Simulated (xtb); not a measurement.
# GFN2-xTB run of CH7B2GaO (SMILES [BH2][Ga]([CH3])[BH]O)

What is the vertical ionisation energy of CH7B2GaO at GFN2-xTB? 

The results are computed with xtb 6.7.1.

20 further runs of the same task are left out: 20 set aside as unsound or not needed.

## (1) The structure to begin with

CH7B2GaO has 12 atoms, charge 0, and is taken as a singlet. As SMILES, `[BH2][Ga]([CH3])[BH]O`. Geometry: a GFN2-xTB relaxation, a rough one for these elements and not checked as a minimum. This is one conformer, not always the lowest.

Bond lengths: B1–Ga2 2.136 Å, Ga2–C3 2.085 Å, Ga2–B4 2.184 Å, B4–O5 1.333 Å, B1–H6 1.176 Å, B1–H7 1.175 Å, C3–H8 1.099 Å, C3–H9 1.096 Å, C3–H10 1.099 Å, B4–H11 1.183 Å, O5–H12 0.964 Å. Some angles: B1–Ga2–C3 115.7°, B1–Ga2–B4 136.7°, C3–Ga2–B4 107.5°, Ga2–B4–O5 116.9°, Ga2–B1–H6 122.1°, Ga2–B1–H7 122.8°, Ga2–C3–H8 112.5°, Ga2–C3–H9 112.5°, Ga2–C3–H10 112.0°, Ga2–B4–H11 129.9°.

## (2) Energy and gradient at GFN2-xTB

File coord:

```
$coord angs
    -1.8460700    -0.2991900     1.8089600  B
    -0.4926300     0.0365500     0.1904500  Ga
     1.4357600    -0.7117500     0.4531300  C
    -0.5536100     1.0300100    -1.7533800  B
     0.5878200     1.0822400    -2.4391200  O
    -1.9675800     0.4685400     2.6914700  H
    -2.5349100    -1.2486700     1.8763100  H
     1.7577900    -1.3483400    -0.3828700  H
     1.5295700    -1.3208100     1.3591100  H
     2.1810100     0.0913600     0.5433900  H
    -1.4580700     1.5469000    -2.3130500  H
     1.3609100     0.6731800    -2.0343900  H
$end
```

Launch:

```bash
$ xtb coord --grad --json --gfn 2 | tee out.txt
```

Standard output:

```text
* xtb version 6.7.1
[...]
          :  # basis functions                  33          :
[...]
          :  # electrons                        26          :
[...]
          :  Hamiltonian                  GFN2-xTB          :
[...]
          :  net charge                          0          :
          :  unpaired electrons                  0          :
[...]
   *** convergence criteria satisfied after 14 iterations ***
[...]
         ::                     SUMMARY                     ::
         :::::::::::::::::::::::::::::::::::::::::::::::::::::
         :: total energy             -13.365608669976 Eh    ::
         :: gradient norm              0.000959223940 Eh/a0 ::
         :: HOMO-LUMO gap              1.555745347322 eV    ::
         ::.................................................::
         :: SCC energy               -13.486305787481 Eh    ::
         :: -> isotropic ES            0.062719254022 Eh    ::
         :: -> anisotropic ES          0.004949409353 Eh    ::
         :: -> anisotropic XC         -0.000942386999 Eh    ::
         :: -> dispersion             -0.005585114049 Eh    ::
         :: repulsion energy           0.120697117505 Eh    ::
         :: add. restraining           0.000000000000 Eh    ::
         :: total charge              -0.000000000000 e     ::
         :::::::::::::::::::::::::::::::::::::::::::::::::::::
[...]
        13        2.0000           -0.3333366              -9.0706 (HOMO)
        14                         -0.2761640              -7.5148 (LUMO)
[...]
     #   Z          covCN         q      C6AA      α(0)
     1   5          2.771     0.202    18.275     7.150
     2  31          2.610    -0.043   219.934    33.258
     3   6          3.610    -0.200    25.058     7.229
     4   5          2.596     0.280    17.813     7.170
     5   8          1.594    -0.401    20.907     6.171
     6   1          0.937    -0.082     4.968     3.485
     7   1          0.937    -0.081     4.944     3.477
     8   1          0.923     0.033     2.549     2.497
     9   1          0.924     0.035     2.523     2.484
    10   1          0.923     0.032     2.554     2.499
    11   1          0.934    -0.091     5.268     3.589
    12   1          0.805     0.318     0.669     1.285
[...]
     #   Z sym  total        # sym  WBO       # sym  WBO       # sym  WBO
 ---------------------------------------------------------------------------
     1   5      3.029 --     7      0.943     6      0.942     2      0.831
                             4      0.186     3      0.106
     2  31      2.903 --     3      0.923     1      0.831     4      0.739
     3   6      3.899 --     9      0.936     8      0.927    10      0.927
                             2      0.923     1      0.106
     4   5      3.268 --     5      1.341    11      0.925     2      0.739
                             1      0.186
     5   8      2.288 --     4      1.341    12      0.861
     6   1      0.993 --     1      0.942
     7   1      0.993 --     1      0.943
     8   1      0.999 --     3      0.927
     9   1      0.998 --     3      0.936
    10   1      0.999 --     3      0.927
[...]
molecular dipole:
                 x           y           z       tot (Debye)
 q only:        0.160      -0.032      -0.004
   full:        0.276      -0.083       0.060       0.748
molecular quadrupole (traceless):
[...]
          | TOTAL ENERGY              -13.365608669976 Eh   |
          | GRADIENT NORM               0.000959223940 Eh/α |
          | HOMO-LUMO GAP               1.555745347322 eV   |
           -------------------------------------------------
[...]
```

Standard error:

```text
normal termination of xtb
```

It took 0.026 s on 1 thread of Arm Neoverse V1, shared host.

## (3) The doublet cation

File geom.xyz:

```xyz
12

B     -1.846070    -0.299190     1.808960
Ga    -0.492630     0.036550     0.190450
C      1.435760    -0.711750     0.453130
B     -0.553610     1.030010    -1.753380
O      0.587820     1.082240    -2.439120
H     -1.967580     0.468540     2.691470
H     -2.534910    -1.248670     1.876310
H      1.757790    -1.348340    -0.382870
H      1.529570    -1.320810     1.359110
H      2.181010     0.091360     0.543390
H     -1.458070     1.546900    -2.313050
H      1.360910     0.673180    -2.034390
```

Launch:

```bash
$ xtb geom.xyz --gfn 2 --grad --chrg 1 -u 1 | tee geom.out
```

Standard output, shortened:

```text
* xtb version 6.7.1
[...]
          :  # basis functions                  33          :
[...]
          :  # electrons                        25          :
[...]
          :  Hamiltonian                  GFN2-xTB          :
[...]
          :  net charge                          1          :
          :  unpaired electrons                  1          :
[...]
   *** convergence criteria satisfied after 23 iterations ***
[...]
         ::                     SUMMARY                     ::
         :::::::::::::::::::::::::::::::::::::::::::::::::::::
         :: total energy             -12.930365043388 Eh    ::
         :: gradient norm              0.086319241748 Eh/a0 ::
         :: HOMO-LUMO gap              1.509178091724 eV    ::
         ::.................................................::
         :: SCC energy               -13.051062160892 Eh    ::
         :: -> isotropic ES            0.140885734656 Eh    ::
         :: -> anisotropic ES         -0.008661981508 Eh    ::
         :: -> anisotropic XC          0.001539030127 Eh    ::
         :: -> dispersion             -0.004715881830 Eh    ::
         :: repulsion energy           0.120697117505 Eh    ::
         :: add. restraining           0.000000000000 Eh    ::
         :: total charge               1.000000000000 e     ::
         :::::::::::::::::::::::::::::::::::::::::::::::::::::
[...]
        13        1.0298           -0.5383881             -14.6503 (HOMO)
        14                         -0.4829269             -13.1411 (LUMO)
[...]
molecular dipole:
                 x           y           z       tot (Debye)
 q only:       -0.701       0.327      -0.189
   full:       -0.618       0.310      -0.195       1.825
molecular quadrupole (traceless):
[...]
          | TOTAL ENERGY              -12.930365043388 Eh   |
          | GRADIENT NORM               0.086319241748 Eh/α |
          | HOMO-LUMO GAP               1.509178091724 eV   |
           -------------------------------------------------
[...]
```

Standard error:

```text
normal termination of xtb
```

Wall time 0.026 s (1 thread of Arm Neoverse V1, shared host).

## (4) Results

At GFN2-xTB:

| quantity | value |
| --- | --- |
| singlet CH7B2GaO: total energy | -13.36561 Eh |
| singlet CH7B2GaO: dipole moment | 0.75 D |
| singlet CH7B2GaO: HOMO energy | -9.07 eV |
| singlet CH7B2GaO: LUMO energy | -7.51 eV |
| singlet CH7B2GaO: HOMO–LUMO gap | 1.56 eV |
| singlet CH7B2GaO: dispersion energy | -14.66 kJ/mol |
| singlet CH7B2GaO: largest force on an atom | 0.028 eV/Å |
| singlet CH7B2GaO: mean polarisability (D4 model) | 80.3 bohr³ |
| doublet cation: total energy | -12.93037 Eh |
| doublet cation: HOMO energy (partly filled) | -14.65 eV |
| doublet cation: LUMO energy | -13.14 eV |
| doublet cation: dispersion energy | -12.38 kJ/mol |
| doublet cation: largest force on an atom | 3.052 eV/Å |
| doublet cation: mean polarisability (D4 model) | 75.2 bohr³ |
| vertical ionisation energy (to the doublet cation) | 11.844 eV |

In words: Removing an electron at fixed nuclei costs 11.84 eV (1143 kJ/mol). No empirical shift is applied, and without it xTB methods put this difference several eV too high.
